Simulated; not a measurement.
# (10−10) slab of wurtzite ZnO, 20.5 Å thick as cut, bare faces

Aim: relax the faces, then place the frontier levels against the vacuum by PBEsol, HSE06 and r²SCAN.

All numbers are computed with an electronic-structure code (PAW, plane waves).

## (1) The starting cell

32 atoms (16 Zn, 16 O); a = 5.215 Å, b = 3.230 Å, c = 33.513 Å, α = 90.00°, β = 90.00°, γ = 90.00°. All atoms were shaken off their sites by about 0.02 Å along each axis.

The runs, in order: (2) PBEsol relaxation at a 4×6×1 mesh, on 1 × NVIDIA GB300 Max-Q with 8 threads of Arm Neoverse-V2; (3) HSE06 single point at a 3×4×1 mesh, on 1 × NVIDIA GB300 Max-Q with 8 threads of Arm Neoverse-V2; (4) r²SCAN single point at a 3×4×1 mesh, on 1 × NVIDIA GB300 Max-Q with 8 threads of Arm Neoverse-V2.

Coordinates:

```cif
data_structure
_symmetry_space_group_name_H-M 'P 1'
_symmetry_Int_Tables_number 1
_cell_length_a 5.2145
_cell_length_b 3.2299
_cell_length_c 33.5128
_cell_angle_alpha 90.000
_cell_angle_beta 90.000
_cell_angle_gamma 90.000
_cell_volume 564.44
loop_
_atom_site_label
_atom_site_type_symbol
_atom_site_fract_x
_atom_site_fract_y
_atom_site_fract_z
_atom_site_occupancy
Zn1 Zn 0.49933 0.50729 0.19349 1
Zn2 Zn 0.50169 0.99976 0.27762 1
Zn3 Zn 0.49937 0.49847 0.36055 1
Zn4 Zn 0.49894 0.00604 0.44332 1
Zn5 Zn 0.50245 0.50752 0.52793 1
Zn6 Zn 0.49696 0.00007 0.61198 1
Zn7 Zn 0.49982 0.50384 0.69498 1
Zn8 Zn 0.49687 0.98974 0.77761 1
Zn9 Zn 0.99605 0.99875 0.22237 1
Zn10 Zn 0.99985 0.50735 0.30538 1
Zn11 Zn 0.99159 0.99143 0.38986 1
Zn12 Zn 0.99657 0.50434 0.47187 1
Zn13 Zn 0.00639 0.99805 0.55584 1
Zn14 Zn 0.00063 0.50365 0.63875 1
Zn15 Zn 0.99901 0.99902 0.72224 1
Zn16 Zn 0.00027 0.49567 0.80520 1
O1 O 0.37779 0.99850 0.22196 1
O2 O 0.37956 0.49592 0.30480 1
O3 O 0.37723 0.98880 0.38798 1
O4 O 0.37961 0.49364 0.47185 1
O5 O 0.37797 0.00206 0.55661 1
O6 O 0.37428 0.49283 0.63834 1
O7 O 0.37950 0.01049 0.72228 1
O8 O 0.37593 0.51287 0.80550 1
O9 O 0.87813 0.49519 0.19489 1
O10 O 0.87758 0.98094 0.27794 1
O11 O 0.87760 0.50527 0.36226 1
O12 O 0.87703 0.98969 0.44344 1
O13 O 0.87475 0.49371 0.52828 1
O14 O 0.87698 0.00128 0.61155 1
O15 O 0.87739 0.50241 0.69512 1
O16 O 0.88176 0.00631 0.77791 1
```

## (2) Relaxation of the positions (PBEsol)

Contents of in.yaml:

```yaml
crystal:
  lattice:
    - [0.000000, 0.000000, 5.214519]
    - [3.229924, 0.000000, 0.000000]
    - [0.000000, 33.512773, 0.000000]
  atoms:
    - { symbol: Zn, position: [0.499331, 0.507289, 0.193490] }
    - { symbol: Zn, position: [0.501687, 0.999763, 0.277617] }
    - { symbol: Zn, position: [0.499367, 0.498470, 0.360549] }
    - { symbol: Zn, position: [0.498942, 0.006038, 0.443316] }
    - { symbol: Zn, position: [0.502451, 0.507520, 0.527929] }
    - { symbol: Zn, position: [0.496962, 0.000067, 0.611978] }
    - { symbol: Zn, position: [0.499822, 0.503845, 0.694980] }
    - { symbol: Zn, position: [0.496867, 0.989741, 0.777614] }
    - { symbol: Zn, position: [0.996051, 0.998753, 0.222375] }
    - { symbol: Zn, position: [0.999849, 0.507350, 0.305378] }
    - { symbol: Zn, position: [0.991592, 0.991434, 0.389855] }
    - { symbol: Zn, position: [0.996571, 0.504337, 0.471866] }
    - { symbol: Zn, position: [0.006393, 0.998054, 0.555838] }
    - { symbol: Zn, position: [0.000627, 0.503654, 0.638751] }
    - { symbol: Zn, position: [0.999010, 0.999017, 0.722240] }
    - { symbol: Zn, position: [0.000270, 0.495665, 0.805201] }
    - { symbol: O, position: [0.377789, 0.998496, 0.221956] }
    - { symbol: O, position: [0.379556, 0.495924, 0.304797] }
    - { symbol: O, position: [0.377231, 0.988800, 0.387983] }
    - { symbol: O, position: [0.379605, 0.493640, 0.471849] }
    - { symbol: O, position: [0.377967, 0.002060, 0.556613] }
    - { symbol: O, position: [0.374284, 0.492834, 0.638337] }
    - { symbol: O, position: [0.379496, 0.010486, 0.722275] }
    - { symbol: O, position: [0.375928, 0.512872, 0.805503] }
    - { symbol: O, position: [0.878129, 0.495191, 0.194888] }
    - { symbol: O, position: [0.877580, 0.980945, 0.277943] }
    - { symbol: O, position: [0.877602, 0.505271, 0.362261] }
    - { symbol: O, position: [0.877028, 0.989687, 0.443440] }
    - { symbol: O, position: [0.874751, 0.493710, 0.528278] }
    - { symbol: O, position: [0.876982, 0.001285, 0.611549] }
    - { symbol: O, position: [0.877388, 0.502411, 0.695123] }
    - { symbol: O, position: [0.881756, 0.006310, 0.777911] }
kpoints:
  mp_grid: { grid: [4, 6, 1] }
hamiltonian:
  xc: pbesol
scf:
  occupations: { method: fermi_dirac, width: 0.01 }
relax:
  f_tol: 0.03
  max_steps: 80
  escape_saddle: false
  adjacent_minimum: "off"
output:
  forces: true
  eigenvalues: true
  populations: true
```

Launch:

```sh
$ dft run in.yaml --threads 8 --pin off --max-ram 118750MiB --runs-dir r --events-out ev --progress --plain --backend cuda --devices 0,
```

From the report of the run (the log itself wasn't saved):

| item | value |
| --- | --- |
| plane waves | 11099 |
| k points | 14 |
| bands | 176 |
| electrons | 288 |
| SCF iterations of the last step | 7 |
| free energy (eV) | -61471.9518 |
| E at zero smearing (eV) | -61471.9518 |
| Fermi energy (eV) | 3.379 |
| largest force (eV/Å) | 0.014 on atom 15 |

It took 14 s on 1 × NVIDIA GB300 Max-Q with 8 threads of Arm Neoverse-V2, shared host; peak host memory 2.2 GiB.

Recorded steps of the relaxation:

| accepted step | energy change (eV) | largest force component (eV/Å) | SCF cycles |
| --- | --- | --- | --- |
| 1 | 0.000 | 1.413 | 7 |
| 2 | -0.528 | 0.875 | 6 |
| 3 | -0.896 | 0.170 | 6 |
| 4 | -0.911 | 0.179 | 8 |
| 5 | -0.917 | 0.034 | 6 |
| 6 | -0.917 | 0.014 | 7 |

Largest shifts, less the median shift:

| atom | shift (Å) | dx | dy | dz |
| --- | --- | --- | --- | --- |
| Zn1 | 0.433 | -0.026 | 0.378 | 0.210 |
| Zn16 | 0.389 | 0.013 | -0.329 | 0.207 |
| Zn8 | 0.141 | 0.032 | 0.135 | 0.025 |
| Zn9 | 0.132 | 0.001 | -0.130 | 0.027 |
| O24 | 0.071 | -0.042 | 0.021 | 0.054 |
| O26 | 0.070 | 0.059 | -0.037 | 0.006 |
| Zn2 | 0.067 | -0.002 | 0.066 | 0.005 |
| Zn11 | 0.062 | 0.025 | -0.046 | 0.032 |

Bonds in the relaxed cell, counted within a distance cut:

| pair | count | mean (Å) | spread (Å) | least | most |
| --- | --- | --- | --- | --- | --- |
| O–Zn | 62 | 1.962 | 0.036 | 1.841 | 2.056 |

Top filled level 3.054 eV, lowest empty level 3.698 eV: 0.64 eV apart at a 4×6×1 mesh.

The top filled level lies 5.82 eV and the lowest empty level 5.18 eV below the vacuum level.

## (3) HSE06 on the final geometry

Contents of in.yaml:

```yaml
crystal:
  lattice:
    - [0.000000, 0.000000, 5.214519]
    - [3.229924, 0.000000, 0.000000]
    - [0.000000, 33.512773, 0.000000]
  atoms:
    - { symbol: Zn, position: [0.536578, 0.499117, 0.204694] }
    - { symbol: Zn, position: [0.499756, 0.999105, 0.279504] }
    - { symbol: Zn, position: [0.496192, 0.499196, 0.361513] }
    - { symbol: Zn, position: [0.495323, 0.999330, 0.444605] }
    - { symbol: Zn, position: [0.495070, 0.499463, 0.528004] }
    - { symbol: Zn, position: [0.494834, 0.999587, 0.611599] }
    - { symbol: Zn, position: [0.493325, 0.499681, 0.695642] }
    - { symbol: Zn, position: [0.498739, 0.999706, 0.781553] }
    - { symbol: Zn, position: [0.998227, 0.999115, 0.218418] }
    - { symbol: Zn, position: [0.993093, 0.499133, 0.304330] }
    - { symbol: Zn, position: [0.994771, 0.999215, 0.388381] }
    - { symbol: Zn, position: [0.995064, 0.499344, 0.471982] }
    - { symbol: Zn, position: [0.995337, 0.999471, 0.555381] }
    - { symbol: Zn, position: [0.996299, 0.499599, 0.638464] }
    - { symbol: Zn, position: [0.000049, 0.999686, 0.720467] }
    - { symbol: Zn, position: [0.037069, 0.499709, 0.795291] }
    - { symbol: O, position: [0.375451, 0.999115, 0.222331] }
    - { symbol: O, position: [0.373188, 0.499111, 0.305748] }
    - { symbol: O, position: [0.373854, 0.999198, 0.388944] }
    - { symbol: O, position: [0.373995, 0.499336, 0.472334] }
    - { symbol: O, position: [0.374176, 0.999466, 0.555847] }
    - { symbol: O, position: [0.374634, 0.499585, 0.639469] }
    - { symbol: O, position: [0.376041, 0.999678, 0.723237] }
    - { symbol: O, position: [0.383288, 0.499706, 0.806025] }
    - { symbol: O, position: [0.882783, 0.499115, 0.193952] }
    - { symbol: O, position: [0.875748, 0.999134, 0.276744] }
    - { symbol: O, position: [0.874533, 0.499217, 0.360514] }
    - { symbol: O, position: [0.874166, 0.999340, 0.444133] }
    - { symbol: O, position: [0.874001, 0.499466, 0.527646] }
    - { symbol: O, position: [0.873914, 0.999597, 0.611040] }
    - { symbol: O, position: [0.873418, 0.499686, 0.694237] }
    - { symbol: O, position: [0.875949, 0.999709, 0.777656] }
kpoints:
  mp_grid: { grid: [3, 4, 1] }
hamiltonian:
  xc: hse06
scf:
  occupations: { method: fermi_dirac, width: 0.01 }
output:
  forces: true
  eigenvalues: true
  populations: true
  eigenstates: { kpoints: [[0, 0, 0]], e_range: [-4.0, 4.0], localisation: true }
```

Launch:

```sh
$ dft run in.yaml --threads 8 --pin off --max-ram 118750MiB --runs-dir r --events-out ev --progress --plain --backend cuda --devices 0,
```

From the report of the run (the log itself wasn't saved):

| item | value |
| --- | --- |
| plane waves | 11099 |
| k points | 7 |
| bands | 176 |
| electrons | 288 |
| SCF iterations | 21 |
| outer exchange loops | 3 |
| free energy (eV) | -62185.1027 |
| E at zero smearing (eV) | -62185.1027 |
| Fermi energy (eV) | 3.187 |
| largest force (eV/Å) | 0.260 on atom 1 |

Wall time 39 s (1 × NVIDIA GB300 Max-Q with 8 threads of Arm Neoverse-V2, shared host); peak host memory 4.4 GiB.

Spacing of the frontier levels at a 3×4×1 mesh: 2.29 eV (2.036 to 4.331 eV).

On these atoms HSE06 leaves forces up to 0.26 eV/Å (on Zn1), as they were relaxed at another level of theory (and may have been on other k points).

Planar mean of the electrostatic potential energy along c, from the vacuum level:

(z (Å), v (eV)): (0.00, 0.00), (0.60, 0.00), (1.19, 0.00), (1.64, 0.00), (2.23, 0.00), (2.83, 0.00), (3.43, 0.00), (4.02, -0.01), (4.47, -0.02), (5.06, -0.15), (5.66, -1.04), (6.26, -7.82), (6.85, -14.61), (7.30, -15.25), (7.89, -7.65), (8.49, -3.49), (9.09, -10.58), (9.68, -13.48), (10.13, -13.05), (10.72, -7.35), (11.32, -4.08), (11.92, -11.07), (12.51, -13.26), (12.96, -12.61), (13.55, -6.95), (14.15, -4.46), (14.75, -11.38), (15.34, -13.24), (15.79, -12.42), (16.38, -6.52), (16.98, -4.78), (17.58, -11.63), (18.02, -13.07), (18.62, -12.27), (19.21, -6.07), (19.81, -5.08), (20.41, -11.88), (20.85, -13.20), (21.45, -12.10), (22.04, -5.53), (22.64, -5.34), (23.24, -12.26), (23.68, -13.57), (24.28, -11.86), (24.87, -4.71), (25.47, -5.39), (26.07, -14.31), (26.51, -15.41), (27.11, -10.01), (27.70, -1.74), (28.30, -0.24), (28.90, -0.04), (29.34, -0.01), (29.94, 0.00), (30.53, 0.00), (31.13, 0.00), (31.73, 0.00), (32.17, 0.00), (32.77, 0.00), (33.36, 0.00)

The top filled level lies 6.78 eV and the lowest empty level 4.49 eV below the vacuum level.

## (4) r²SCAN on the same atoms

Edit in.yaml of step 3 so:

```diff
@@ -41,3 +41,3 @@
 hamiltonian:
-  xc: hse06
+  xc: r2scan
 scf:
```

Launch:

```sh
$ dft run in.yaml --threads 8 --pin off --max-ram 118750MiB --runs-dir r --events-out ev --progress --plain --backend cuda --devices 0,
```

From the report of the run (the log itself wasn't saved):

| item | value |
| --- | --- |
| plane waves | 14235 |
| k points | 7 |
| bands | 176 |
| electrons | 288 |
| SCF iterations | 10 |
| free energy (eV) | -62316.4073 |
| E at zero smearing (eV) | -62316.4073 |
| Fermi energy (eV) | 3.447 |
| largest force (eV/Å) | 0.119 on atom 1 |

Run time: 5 s. Hardware: 1 × NVIDIA GB300 Max-Q with 8 threads of Arm Neoverse-V2, shared host; peak host memory 3.1 GiB.

Top filled level 2.918 eV, lowest empty level 3.970 eV: 1.05 eV apart at a 3×4×1 mesh.

The largest force by r²SCAN is 0.12 eV/Å, on Zn1: the geometry is not this level's minimum.

The top filled level lies 5.95 eV and the lowest empty level 4.89 eV below the vacuum level.

## (5) Results

```
             level        time  k points  top filled to lowest empty (eV)  top filled below vacuum (eV)
PBEsol, relaxation  14 s (GPU)     4×6×1                             0.64                          5.82
             HSE06  39 s (GPU)     3×4×1                             2.29                          6.78
            r²SCAN   5 s (GPU)     3×4×1                             1.05                          5.95
```

| quantity | value |
| --- | --- |
| relaxation | 6 recorded steps, 0.92 eV gained |
| largest shift | 0.43 Å (Zn1) |
| mean bonds | O–Zn 1.962 Å |

**In words.** The relaxation lowers the energy by 0.92 eV; the largest shift is 0.43 Å (Zn1). At the same k points, r²SCAN gives a spacing 1.24 eV smaller than the 2.29 eV of HSE06. Rows on different k points differ by sampling as well as by level. Exact exchange costs time: HSE06 ran about 7.7 times as long as r²SCAN on the same kind of device.
